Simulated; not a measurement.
# CCl2F2: one candidate structure, part 4 of 4

Aim: relax CCl2F2 from this start, Mn2ZnAs2 type (P-3m1, No. 164), and see where it ends.

DFT PBE, scalar-relativistic, plane waves, PAW.

### 5 Changed: ecutwfc 500 eV, pseudopotentials.kind paw, pseudopotentials.source jth

input.yaml reads:

```yaml
crystal:
  lattice:
    - [2.8304316513, 0.0, 0.0]
    - [-1.4152158256, 2.4512257137, 0.0]
    - [0.0, 0.0, 14.0325902495]
  atoms:
    - { symbol: C, position: [0.0, 0.0, 0.0] }
    - { symbol: Cl, position: [0.3333333333, 0.6666666667, 0.3463628001] }
    - { symbol: Cl, position: [0.6666666667, 0.3333333333, 0.6536371999] }
    - { symbol: F, position: [0.3333333333, 0.6666666667, 0.9229382089] }
    - { symbol: F, position: [0.6666666667, 0.3333333333, 0.0770617911] }
basis:
  ecutwfc: "500 eV"
kpoints:
  mp_grid: { grid: [18, 18, 4] }
hamiltonian:
  xc: pbe
  pseudopotentials: { kind: paw, source: jth }
scf:
  occupations: { method: gaussian, width: 0.1 }
output:
  forces: true
  eigenvalues: true
  stress: true
```

Launch:

```console
$ dft run input.yaml --threads 1 --pin off --max-ram 2560MiB --backend cpu --events-out ev --progress --plain --runs-dir out
```

Standard output, shortened:

```text
Warning: basis.ecutwfc = 500 eV is below the records' recommended 1500 eV, and the density's cutoff is lower with it unless basis.ecutrho_ratio is high enough to keep the records' density cutoff: compare with a run at a higher cutoff
Warning: <dir> the checks of this C dataset prove no rule for summing its radial tables, as where they were carried onto another mesh than they were made on, and Gregory's rule is taken, under which a leading mesh point left out moves its sums only by what lay on the interval it spanned. [...]
Warning: <dir> the checks of this Cl dataset prove no rule for summing its radial tables, as where they were carried onto another mesh than they were made on, and Gregory's rule is taken, under which a leading mesh point left out moves its sums only by what lay on the interval it spanned. [...]
Warning: <dir> the checks of this F dataset prove no rule for summing its radial tables, as where they were carried onto another mesh than they were made on, and Gregory's rule is taken, under which a leading mesh point left out moves its sums only by what lay on the interval it spanned. [...]
Warning: RAYON_NUM_THREADS=1 ignored (pool sized by the plan → 1); use --threads N
[...]
SCF converged after 23 iterations
Free energy (F): -4017.268968 eV
[...]
E sigma→0 (E₀):  -4017.260620 eV
Entropy (-TS):   -0.016697 eV (-3.339 meV/atom)
Fermi energy:    0.607352 eV
[...]
--- Forces (eV/Å), atoms counted from 1 ---
  atom   1  C     -0.00000000    -0.00000000     0.00000000
  atom   2  Cl     0.00000000     0.00000000    -0.00113245
  atom   3  Cl    -0.00000000     0.00000000     0.00113245
  atom   4  F      0.00000000     0.00000000     0.01502023
  atom   5  F      0.00000000    -0.00000000    -0.01502023
[...]
--- Stress (GPa, compression-positive) ---
       -0.004325       0.000000      -0.000000
       -0.000000      -0.004325      -0.000000
       -0.000000      -0.000000      -0.026051
  P = ⅓ Tr σ = -0.0116 GPa (-0.116 kbar)
--- Band table (eV; the first three rows and the last of 138) ---
  k-point 0: bands = ["-23.3231", "-22.4061", "-14.8611", "-14.8432", "-9.1413", "-3.2389", "-3.2389", "-3.2353", "-2.9601", "-2.9601", "-2.3749", "-2.0305", "-1.4564", "1.4060", "2.0708", "2.0708", "2.0731", "2.0732", "3.1493", "3.1493", "7.3508"]
[...]
```

Wall time 39 s (1 thread of Arm Neoverse V2, shared host); peak memory 0.6 GiB.

| run | ending | energy change | pressure (GPa) | gap (eV) | force (eV/Å) | cycles | time |
| --- | --- | --- | --- | --- | --- | --- | --- |
| step 4 | converged | - | 0.0 | 0.00 | 0.00 | - | 3.2 min |
| variant | converged | not comparable | 0.0 | 0.00 | 0.02 | 23 | 39 s |

After a change of potentials the difference of the totals has no physical meaning; pressure, gap, moments and forces, where computed, barely move. The cutoff is under what these potentials recommend, as the log warns, so basis error is mixed in.

### 6 Second relaxation (candidate A)

input.yaml reads:

```yaml
crystal:
  lattice:
    - [2.8304316513, 0.0, 0.0]
    - [-1.4152158256, 2.4512257137, 0.0]
    - [0.0, 0.0, 14.0325902495]
  atoms:
    - { symbol: C, position: [0.0, 0.0, 0.0] }
    - { symbol: Cl, position: [0.3333333333, 0.6666666667, 0.3463628001] }
    - { symbol: Cl, position: [0.6666666667, 0.3333333333, 0.6536371999] }
    - { symbol: F, position: [0.3333333333, 0.6666666667, 0.9229382089] }
    - { symbol: F, position: [0.6666666667, 0.3333333333, 0.0770617911] }
basis:
  ecutwfc: 420
kpoints:
  mp_grid: { grid: [18, 18, 4] }
hamiltonian:
  xc: pbe
scf:
  occupations: { method: gaussian, width: 0.1 }
output:
  forces: true
  stress: true
  eigenvalues: true
relax:
  adjacent_minimum: "off"
  f_tol: 0.01
  max_steps: 80
  cell: { stress_tol: 0.05 }
```

Launch:

```console
$ dft run input.yaml --threads 1 --pin off --max-ram 2560MiB --backend cpu --events-out ev --progress --plain --runs-dir out
```

Standard output, shortened:

```text
Warning: RAYON_NUM_THREADS=1 ignored (pool sized by the plan → 1); use --threads N
[...]
Pseudopotentials: kind: paw
Pseudopotential: C, paw, valence charge 4, recommended cutoff 420 eV (normal), C.paw
Pseudopotential: Cl, paw, valence charge 7, recommended cutoff 420 eV (normal), Cl.paw
Pseudopotential: F, paw, valence charge 7, recommended cutoff 420 eV (normal), F.paw
Functional definition: PBE
[...]
Crystal: 5 atoms, lattice volume = 97.358 Å³
[...]
  cell:  # Å, volume = 97.3585 Å³
    - [2.830431651299228, -2.8867488706884835e-11, 0.0]
    - [-1.4152158256246137, 2.4512257137151026, 0.0]
    - [0.0, 0.0, 14.0325902495]
  atoms:
    - { symbol: C, position: [0.0, 0.0, 0.0] }
    - { symbol: Cl, position: [0.33333333333333326, 0.6666666666666665, 0.3463628001] }
    - { symbol: Cl, position: [0.6666666666666665, 0.3333333333333333, 0.6536371999000001] }
    - { symbol: F, position: [0.33333333333333326, 0.6666666666666665, 0.9229382089000001] }
    - { symbol: F, position: [0.6666666666666665, 0.3333333333333333, 0.0770617911] }
```

Run time: 30 s. Hardware: 1 thread of Arm Neoverse V2, shared host; peak memory 0.5 GiB.

Step by step:

| step | energy from step 1 (eV/cell) | largest force component (eV/Å) | pressure (GPa) | volume (Å³) |
| --- | --- | --- | --- | --- |
| 1 | 0.0000 | 0.0001 | 0.01 | 97.36 |
| 2 | 0.0000 | 0.0001 | 0.01 | 97.36 |

Step 1 is the start. Step 2 repeats the geometry before it on a plane-wave basis chosen anew for that cell, so its energy need not be comparable with the rows above.

|  | before | after | change |
| --- | --- | --- | --- |
| a (Å) | 2.830 | 2.830 | 0.0 % |
| b (Å) | 2.830 | 2.830 | 0.0 % |
| c (Å) | 14.033 | 14.033 | 0.0 % |
| volume (Å³/atom) | 19.47 | 19.47 | 0.0 % |
| shortest distance (Å) | 1.960 | 1.960 | 0.0 % |
| space group (0.01 Å) | P-3m1 | P-3m1 | same |

The run keeps the 12 symmetry operations of the start, so it could not have lowered the symmetry.

### 7 Results

This closing draws on all 4 parts.

Formation energies count from the elements, computed with the same settings in runs not shown here.

Rows marked E are candidates relaxed earlier by the same steps.

| candidate | start | space group at the end | atoms | volume (Å³/atom) | energy above the lowest (meV/atom) | gap on the mesh (eV) | formation energy (eV/atom) |
| --- | --- | --- | --- | --- | --- | --- | --- |
| A | Mn2ZnAs2 type (P-3m1, No. 164) | P-3m1 | 5 | 19.47 | 0.0 | 0.00 | +0.660 |
| E1 | ThCr2Si2 type (I4/mmm, No. 139) | I4/mmm | 5 | 18.02 | 718.3 | 0.00 | +1.378 |

What this shows: A (P-3m1) is lowest, 718 meV/atom under E1. The ranking holds among these candidates alone. The lowest formation energy here, +0.66 eV/atom, is positive, so the elements lie lower than the structures tried; another structure of the compound can lie lower. Spin polarisation is off in the runs that give these values; a magnetic solution could lie lower.
